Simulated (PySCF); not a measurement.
# CrF₃: ligand-field states

Wanted: ligand-field states for CrF₃.

Computed with PySCF 2.14.0 and routines of our own; the level stands in each step. Atoms count from 0.

## (1) The starting structure

4 atoms, charge 0, states of the metal's open shell are computed; geometry from: model start, shaken.

## (2) Relaxing the molecule at PBE0-D3(BJ)/def2-TZVP

What the job is given:

```
{"job": {"xc": "PBE0", "basis": "def2-TZVP", "d3": "d3bj", "grid": 1, "maxiter": 45, "kind": "geom"}, "charge": 0, "metal": "Cr", "open_shell": "d3"}
Cr     0.000020     0.004480    -0.004110
F      1.721640    -0.006820    -0.014870
F     -0.866600     1.522660    -0.007380
F     -0.876810    -1.495210     0.005350
```

Launch:

```
$ OMP_NUM_THREADS=1 python lf_run.py task.json out
```

The driver reads the jobs from task.json and runs them one after another.

Log:

```text
step   0  E = -1343.76958502  max force = 0.012268
step   1  E = -1343.77010587  max force = 0.001916
step   2  E = -1343.77011296  max force = 0.000275
optimisation converged
```

Run time: 19 s. Hardware: 1 thread of Intel Xeon Platinum 8488C, shared host; peak memory 0.51 GiB.

Along the way:

```csv
step,energy from step 0 (eV),largest force component (eV/Å)
0,0.0000,0.6308
1,-0.0142,0.0985
2,-0.0144,0.0141
```

Distances of close pairs at the start and the end, largest changes first:

```csv
bond,before (Å),after (Å),change (Å)
Cr0–F2,1.748,1.722,-0.026
Cr0–F3,1.737,1.722,-0.015
Cr0–F1,1.722,1.721,-0.001
```

The next job starts from the end point, and lists it.

```csv
at the end point,value
point group (found at 0.08 Å tolerance),D3h
"rotational constants (GHz, main isotopes)","6.003, 5.965, 2.992"
dipole moment (D),0.01
⟨S²⟩,3.774
```

## (3) Ligand-field states: state-averaged CASSCF

What the job is given:

```
{"job": {"kind": "lf", "basis": {"metal": "x2c-TZVPall", "ligand": "x2c-SVPall"}, "nevpt": true}, "charge": 0, "metal": "Cr", "open_shell": "d3"}
Cr     0.000000     0.000000     0.000000
F      1.721509     0.000008    -0.000000
F     -0.860762     1.490866    -0.000000
F     -0.860747    -1.490875     0.000000
```

Level: state-averaged CASSCF of the metal d shell, SC-NEVPT2 on the averaged canonical orbitals, state-interaction spin-orbit coupling.

Log:

```text
basis functions 90, electrons 51, active (3e, 5o)
stage 1: DIIS on the effective Fock matrix, level shift 0.30
cycle   1  E = -1347.6904738770  dE = -1.348e+03  max|g| = 4.118e-01
cycle   2  E = -1345.5129635104  dE =  2.178e+00  max|g| = 2.002e+00
cycle   3  E = -1345.7587299106  dE = -2.458e-01  max|g| = 2.156e+00
cycle   4  E = -1347.7227048428  dE = -1.964e+00  max|g| = 4.042e-01
cycle   5  E = -1347.8987913864  dE = -1.761e-01  max|g| = 1.982e-01
cycle   6  E = -1347.9187386895  dE = -1.995e-02  max|g| = 1.568e-01
cycle   7  E = -1347.9380384078  dE = -1.930e-02  max|g| = 7.111e-02
cycle   8  E = -1347.9439310320  dE = -5.893e-03  max|g| = 3.152e-02
cycle   9  E = -1347.9450281538  dE = -1.097e-03  max|g| = 1.054e-02
cycle  10  E = -1347.9451140491  dE = -8.590e-05  max|g| = 8.649e-03
cycle  11  E = -1347.9451443302  dE = -3.028e-05  max|g| = 7.338e-03
...
cycle  34  E = -1347.9451882340  dE = -2.864e-08  max|g| = 2.730e-04
cycle  35  E = -1347.9451882538  dE = -1.988e-08  max|g| = 2.713e-04
cycle  36  E = -1347.9451882667  dE = -1.287e-08  max|g| = 2.080e-04
cycle  37  E = -1347.9451882777  dE = -1.096e-08  max|g| = 1.951e-04
cycle  38  E = -1347.9451882841  dE = -6.426e-09  max|g| = 1.479e-04
cycle  39  E = -1347.9451882891  dE = -4.999e-09  max|g| = 1.172e-04
cycle  40  E = -1347.9451882925  dE = -3.438e-09  max|g| = 1.040e-04
stage 2: quasi-Newton rotations from the point of smallest gradient
cycle  42  E = -1347.9451882980  dE = -5.471e-09  max|g| = 5.337e-05
cycle  43  E = -1347.9451883002  dE = -2.218e-09  max|g| = 1.435e-05
cycle  44  E = -1347.9451883003  dE = -1.125e-10  max|g| = 2.845e-06
converged average energy = -1347.9451883003

 mult deg   label        CASSCF/cm-1   NEVPT2/cm-1
   4   1   4A2'                0.0           0.0
   4   1   4A1''            5415.1        8950.4
   4   1   4A2''            5639.7        9029.7
   4   2   4E''             9012.9       12384.3
   4   2   4E'              7177.8       12386.9
   2   1   2A2'            13852.9       13335.6
   2   2   2E''            14868.2       15029.6
   2   2   2E'             16700.0       15592.9
   2   2   2E''            16897.7       16216.3
   2   1   2A1'            17980.9       19186.0
   2   2   2E'             21543.8       22593.7
   2   1   2A2''           22457.3       24332.9
   2   1   2A1''           22458.5       24340.2
   2   2   2E''            23681.1       24752.3
   2   2   2E'             24598.5       28128.0
   2   2   2E'             26684.5       28335.4
   4   1   4A2'            25333.2       28935.0
   2   1   2A1''           28537.9       30277.1
   2   1   2A2''           28859.2       30689.2
   2   2   2E''            32407.3       31795.7
   2   1   2A2'            30238.9       32528.8
   2   1   2A1'            35610.2       35797.6
   4   2   4E''            33982.1       37849.3
   2   2   2E'             39602.2       43074.1
   2   2   2E'             44634.9       44172.9
   2   2   2E''            43127.0       48281.1
   2   1   2A2'            49013.7       49791.4
   2   2   2E''            49846.7       51938.7
   2   1   2A1''           52469.5       54196.7
   2   1   2A2''           53047.1       54422.8
   2   1   2A1'            58311.7       54441.7
   2   2   2E''            66109.3       63864.8
   2   2   2E'             84827.2       84392.2

spin-orbit levels / cm-1
      0.00  x2  4A2' 1.00
      1.86  x2  4A2' 1.00
   8627.00  x2  4A1'' 0.55 4A2'' 0.44
   8862.48  x2  4A1'' 0.66 4A2'' 0.34
   9113.74  x2  4A2'' 0.66 4A1'' 0.34
   9346.14  x2  4A2'' 0.56 4A1'' 0.44
  12027.27  x2  4E' 0.72 4E'' 0.28
  12129.31  x2  4E' 0.60 4E'' 0.39
  12276.66  x2  4E' 0.51 4E'' 0.49
  12285.77  x2  4E'' 0.99
  12481.84  x2  4E'' 0.71 4E' 0.28
  12611.48  x2  4E'' 0.60 4E' 0.39
  12620.95  x2  4E' 1.00
  12683.54  x2  4E'' 0.51 4E' 0.49
  13333.23  x2  2A2' 0.99
  14936.72  x2  2E'' 0.92 2E' 0.06
  15082.80  x2  2E'' 0.98
  15486.17  x2  2E' 0.78 2E'' 0.14 2E'' 0.08
  15613.71  x2  2E' 1.00
  16202.59  x2  2E'' 0.98
  16474.01  x2  2E'' 0.83 2E' 0.16
  19235.34  x2  2A1' 0.99
  22412.64  x2  2E' 1.00
  22811.51  x2  2E' 1.00
  24128.49  x2  2A2'' 0.51 2A1'' 0.49
  24582.09  x2  2A1'' 0.51 2A2'' 0.49
  24721.79  x2  2E'' 1.00
  24750.76  x2  2E'' 0.98
  27915.40  x2  2E' 0.99
  28355.33  x2  2E' 0.87 2E' 0.13
```

Wall time 5.3 s (1 thread of Intel Xeon Platinum 8488C, shared host); peak memory 0.42 GiB.

From this job:

```csv
quantity,value
spin-orbit constant ζ,239 cm⁻¹
```

Powder susceptibility:

```csv
T (K),χT (cm³ K/mol),μ(eff)
2,1.753,3.74
5,1.822,3.82
10,1.832,3.83
20,1.835,3.83
30,1.836,3.83
50,1.837,3.83
75,1.839,3.83
100,1.840,3.84
150,1.844,3.84
200,1.847,3.84
250,1.850,3.85
300,1.853,3.85
```

Orbitals, density, ELF and potential are computed afterwards from the orbital file.

The spin density lies nearest to Cr0 94 %.

## (4) Ligand-field states: state-averaged CASSCF (basis x2c-TZVPall)

What the job is given:

```
{"job": {"kind": "lf", "basis": "x2c-TZVPall", "nevpt": true}, "charge": 0, "metal": "Cr", "open_shell": "d3"}
Cr     0.000000     0.000000     0.000000
F      1.721509     0.000008    -0.000000
F     -0.860762     1.490866    -0.000000
F     -0.860747    -1.490875     0.000000
```

With the program's defaults for keys left out, this is: state-averaged CASSCF of the metal d shell, SC-NEVPT2 on the averaged canonical orbitals, state-interaction spin-orbit coupling.

Log:

```text
basis functions 141, electrons 51, active (3e, 5o)
stage 1: DIIS on the effective Fock matrix, level shift 0.30
cycle   1  E = -1348.0684965008  dE = -1.348e+03  max|g| = 3.192e-01
cycle   2  E = -1345.8496501441  dE =  2.219e+00  max|g| = 1.976e+00
cycle   3  E = -1345.9869529388  dE = -1.373e-01  max|g| = 2.185e+00
cycle   4  E = -1348.0746333670  dE = -2.088e+00  max|g| = 4.081e-01
cycle   5  E = -1348.2841005523  dE = -2.095e-01  max|g| = 1.508e-01
cycle   6  E = -1348.3071072792  dE = -2.301e-02  max|g| = 7.373e-02
cycle   7  E = -1348.3172427459  dE = -1.014e-02  max|g| = 2.808e-02
cycle   8  E = -1348.3192256796  dE = -1.983e-03  max|g| = 2.485e-02
cycle   9  E = -1348.3197217641  dE = -4.961e-04  max|g| = 1.855e-02
cycle  10  E = -1348.3199849859  dE = -2.632e-04  max|g| = 8.509e-03
cycle  11  E = -1348.3200355242  dE = -5.054e-05  max|g| = 4.748e-03
...
cycle  33  E = -1348.3200577583  dE = -2.330e-09  max|g| = 1.152e-04
cycle  34  E = -1348.3200577609  dE = -2.625e-09  max|g| = 9.835e-05
cycle  35  E = -1348.3200577640  dE = -3.089e-09  max|g| = 4.846e-05
cycle  36  E = -1348.3200577654  dE = -1.358e-09  max|g| = 4.647e-05
cycle  37  E = -1348.3200577659  dE = -5.314e-10  max|g| = 3.218e-05
cycle  38  E = -1348.3200577663  dE = -3.349e-10  max|g| = 3.689e-05
cycle  39  E = -1348.3200577665  dE = -2.201e-10  max|g| = 3.155e-05
cycle  40  E = -1348.3200577667  dE = -2.101e-10  max|g| = 2.919e-05
stage 2: quasi-Newton rotations from the point of smallest gradient
cycle  42  E = -1348.3200577670  dE = -3.540e-10  max|g| = 1.594e-05
cycle  43  E = -1348.3200577672  dE = -1.846e-10  max|g| = 2.889e-06
converged average energy = -1348.3200577672

 mult deg   label        CASSCF/cm-1   NEVPT2/cm-1
   4   1   4A2'                0.0           0.0
   4   1   4A1''            5571.2        8911.8
   4   1   4A2''            5759.9        8962.5
   4   2   4E'              7393.4       12303.8
   4   2   4E''             9183.4       12317.0
   2   1   2A2'            13830.5       13286.4
   2   2   2E''            14888.0       14918.9
   2   2   2E'             16696.7       15522.8
   2   2   2E''            16924.3       16191.6
   2   1   2A1'            18068.5       19081.2
   2   2   2E'             21667.7       22497.0
   2   1   2A2''           22579.3       24212.3
   2   1   2A1''           22595.2       24239.4
   2   2   2E''            23817.8       24669.6
   2   2   2E'             24797.4       27984.5
   2   2   2E'             26872.2       28264.1
   4   1   4A2'            25614.9       28818.8
   2   1   2A1''           28726.2       30178.7
   2   1   2A2''           29015.2       30551.4
   2   2   2E''            32539.1       31640.3
   2   1   2A2'            30441.8       32371.6
   2   1   2A1'            35785.8       35595.6
   4   2   4E''            34309.3       37631.3
   2   2   2E'             39880.4       42889.5
   2   2   2E'             44799.6       43935.6
   2   2   2E''            43472.9       48033.4
   2   1   2A2'            49271.7       49578.0
   2   2   2E''            50164.4       51699.3
   2   1   2A1''           52803.9       53948.1
   2   1   2A2''           53331.5       54145.9
   2   1   2A1'            58463.6       54237.7
   2   2   2E''            66381.4       63585.6
   2   2   2E'             85269.4       83986.5

spin-orbit levels / cm-1
      0.00  x2  4A2' 1.00
      1.86  x2  4A2' 1.00
   8576.04  x2  4A1'' 0.53 4A2'' 0.46
   8813.52  x2  4A1'' 0.60 4A2'' 0.39
   9056.86  x2  4A2'' 0.60 4A1'' 0.39
   9291.26  x2  4A2'' 0.54 4A1'' 0.46
  11949.63  x2  4E' 0.73 4E'' 0.27
  12053.02  x2  4E' 0.62 4E'' 0.38
  12201.25  x2  4E' 0.53 4E'' 0.47
  12219.20  x2  4E'' 0.99
  12410.44  x2  4E'' 0.73 4E' 0.26
  12537.32  x2  4E' 1.00
  12537.72  x2  4E'' 0.62 4E' 0.38
  12607.89  x2  4E'' 0.53 4E' 0.47
  13284.11  x2  2A2' 0.99
  14836.05  x2  2E'' 0.93 2E' 0.05
  14968.44  x2  2E'' 0.98
  15414.36  x2  2E' 0.80 2E'' 0.14 2E'' 0.06
  15543.83  x2  2E' 1.00
  16181.84  x2  2E'' 0.98
  16440.40  x2  2E'' 0.84 2E' 0.15
  19130.67  x2  2A1' 0.99
  22315.51  x2  2E' 1.00
  22715.45  x2  2E' 1.00
  24017.65  x2  2A2'' 0.53 2A1'' 0.47
  24471.61  x2  2A1'' 0.53 2A2'' 0.47
  24637.51  x2  2E'' 1.00
  24669.98  x2  2E'' 0.98
  27772.76  x2  2E' 0.99
  28213.27  x2  2E' 0.99
```

Run time: 7 s. Hardware: 1 thread of Intel Xeon Platinum 8488C, shared host; peak memory 0.42 GiB.

From this job:

```csv
quantity,value
spin-orbit constant ζ,239 cm⁻¹
```

Powder susceptibility:

```csv
T (K),χT (cm³ K/mol),μ(eff)
2,1.752,3.74
20,1.835,3.83
100,1.840,3.84
300,1.853,3.85
```

## (5) Ligand-field states: state-averaged CASSCF (avg hs)

What the job is given:

```
{"job": {"kind": "lf", "basis": {"metal": "x2c-TZVPall", "ligand": "x2c-SVPall"}, "nevpt": true, "avg": "hs"}, "charge": 0, "metal": "Cr", "open_shell": "d3"}
Cr     0.000000     0.000000     0.000000
F      1.721509     0.000008    -0.000000
F     -0.860762     1.490866    -0.000000
F     -0.860747    -1.490875     0.000000
```

Method: state-averaged CASSCF of the metal d shell, SC-NEVPT2 on the averaged canonical orbitals, state-interaction spin-orbit coupling.

Log:

```text
basis functions 90, electrons 51, active (3e, 5o)
stage 1: DIIS on the effective Fock matrix, level shift 0.30
cycle   1  E = -1347.7446420574  dE = -1.348e+03  max|g| = 4.118e-01
cycle   2  E = -1344.4778183874  dE =  3.267e+00  max|g| = 2.221e+00
cycle   3  E = -1345.3123460077  dE = -8.345e-01  max|g| = 2.423e+00
cycle   4  E = -1347.7516216067  dE = -2.439e+00  max|g| = 4.066e-01
cycle   5  E = -1347.3041603145  dE =  4.475e-01  max|g| = 1.176e+00
cycle   6  E = -1347.3445943569  dE = -4.043e-02  max|g| = 1.143e+00
cycle   7  E = -1347.6450603064  dE = -3.005e-01  max|g| = 7.776e-01
cycle   8  E = -1347.9842319792  dE = -3.392e-01  max|g| = 1.584e-01
cycle   9  E = -1347.9702254857  dE =  1.401e-02  max|g| = 1.689e-01
cycle  10  E = -1348.0033451816  dE = -3.312e-02  max|g| = 9.754e-02
cycle  11  E = -1348.0065374786  dE = -3.192e-03  max|g| = 6.871e-02
cycle  12  E = -1347.9989011567  dE =  7.636e-03  max|g| = 1.364e-01
cycle  13  E = -1347.9111657955  dE =  8.774e-02  max|g| = 4.330e-01
cycle  14  E = -1347.8563834415  dE =  5.478e-02  max|g| = 5.405e-01
cycle  15  E = -1347.8651240017  dE = -8.741e-03  max|g| = 5.149e-01
stage 2: quasi-Newton rotations from the point of smallest gradient
cycle  17  E = -1348.0117037129  dE = -5.166e-03  max|g| = 2.785e-02
cycle  18  E = -1348.0124757988  dE = -7.721e-04  max|g| = 1.094e-02
cycle  19  E = -1348.0125353139  dE = -5.952e-05  max|g| = 4.404e-03
cycle  20  E = -1348.0125528726  dE = -1.756e-05  max|g| = 9.221e-04
cycle  21  E = -1348.0125538114  dE = -9.388e-07  max|g| = 1.948e-04
cycle  22  E = -1348.0125538967  dE = -8.525e-08  max|g| = 5.518e-05
cycle  23  E = -1348.0125538995  dE = -2.863e-09  max|g| = 8.272e-06
converged average energy = -1348.0125538995

 mult deg   label        CASSCF/cm-1   NEVPT2/cm-1
   4   1   4A2'                0.0           0.0
   4   1   4A1''            5156.3        8712.1
   4   1   4A2''            5366.4        8805.2
   4   2   4E'              6953.0       11943.1
   4   2   4E''             8798.2       12153.4
   2   1   2A2'            14128.6       13473.9
   2   2   2E''            15146.8       15041.2
   2   2   2E'             16999.8       15694.8
   2   2   2E''            17061.4       16352.5
   2   1   2A1'            18090.4       19111.5
   2   2   2E'             21621.3       22607.7
   2   1   2A2''           22583.3       24280.2
   2   1   2A1''           22599.4       24285.9
   2   2   2E''            23848.5       24672.9
   2   2   2E'             24721.9       27841.1
   2   2   2E'             26914.4       28172.7
   4   1   4A2'            25177.6       28596.8
   2   1   2A1''           28841.6       30270.2
   2   1   2A2''           29121.2       30671.1
   2   2   2E''            32751.6       31844.7
   2   1   2A2'            30505.5       32291.4
   2   1   2A1'            35973.5       35682.1
   4   2   4E''            33993.1       37387.4
   2   2   2E'             39802.5       42940.6
   2   2   2E'             45139.8       44068.7
   2   2   2E''            43330.8       47942.4
   2   1   2A2'            49554.7       49752.2
   2   2   2E''            50288.8       51652.4
   2   1   2A1''           52977.1       53944.4
   2   1   2A2''           53561.1       54198.6
   2   1   2A1'            59203.5       54511.4
   2   2   2E''            67043.5       63759.9
   2   2   2E'             85728.0       84151.3

spin-orbit levels / cm-1
      0.00  x2  4A2' 1.00
      1.72  x2  4A2' 1.00
   8383.94  x2  4A1'' 0.56 4A2'' 0.43
   8624.74  x2  4A1'' 0.67 4A2'' 0.32
   8887.34  x2  4A2'' 0.67 4A1'' 0.32
   9126.02  x2  4A2'' 0.56 4A1'' 0.44
  11618.51  x2  4E' 0.85 4E'' 0.15
  11744.63  x2  4E' 0.77 4E'' 0.23
  11910.93  x2  4E' 0.73 4E'' 0.26
  12051.60  x2  4E'' 1.00
  12186.05  x2  4E' 1.00
  12210.41  x2  4E'' 0.85 4E' 0.15
  12323.16  x2  4E'' 0.77 4E' 0.22
  12383.87  x2  4E'' 0.73 4E' 0.26
  13468.81  x2  2A2' 0.99
  14951.96  x2  2E'' 0.94 2E' 0.05
  15093.92  x2  2E'' 0.98
  15582.32  x2  2E' 0.80 2E'' 0.14 2E'' 0.06
  15716.52  x2  2E' 1.00
  16335.86  x2  2E'' 0.98
  16613.88  x2  2E'' 0.84 2E' 0.16
  19163.64  x2  2A1' 0.99
  22421.50  x2  2E' 1.00
  22831.82  x2  2E' 1.00
  24068.68  x2  2A2'' 0.50 2A1'' 0.49
  24536.26  x2  2A1'' 0.50 2A2'' 0.49
  24640.20  x2  2E'' 1.00
  24668.46  x2  2E'' 0.98
  27622.80  x2  2E' 1.00
  28078.61  x2  2E' 1.00
```

It took 3 s on 1 thread of Intel Xeon Platinum 8488C, shared host; peak memory 0.42 GiB.

In short:

```csv
quantity,value
spin-orbit constant ζ,246 cm⁻¹
```

Powder susceptibility:

```csv
T (K),χT (cm³ K/mol),μ(eff)
2,1.761,3.75
20,1.832,3.83
100,1.838,3.83
300,1.851,3.85
```

## (6) The runs side by side

From the NEVPT2 states (cm⁻¹; the spread is that of the fitted one-electron ligand-field levels):

```csv
step,setting,ground state,next state,orbital spread,Racah B,ζ,"μ(eff), 300 K"
3,as given,4A2',4A1'' at 8950,19168,932,239,3.85
4,basis x2c-TZVPall,4A2',4A1'' at 8912,19111,922,239,3.85
5,avg hs,4A2',4A1'' at 8712,18799,942,246,3.85
```

## (7) Summary of results

| quantity | value |
| --- | --- |
| point group | D3h |
| rotational constants (main isotopes) | 6.00, 5.96, 2.99 GHz |
| spin-orbit constant ζ (step 3, state-averaged CASSCF) | 239 cm⁻¹ |
| ground multiplicity, μ(eff) at 300 K (step 3, 3 donors at 1.72 Å) | 4, 3.85 μB |
| ground multiplicity, μ(eff) at 300 K (step 4, 3 donors at 1.72 Å) | 4, 3.85 μB |
| ground multiplicity, μ(eff) at 300 K (step 5, 3 donors at 1.72 Å) | 4, 3.85 μB |

In words: Relaxing lowered the energy by 0.014 eV in 2 steps; the close pair that moved most is Cr0–F2, from 1.748 to 1.722 Å. 
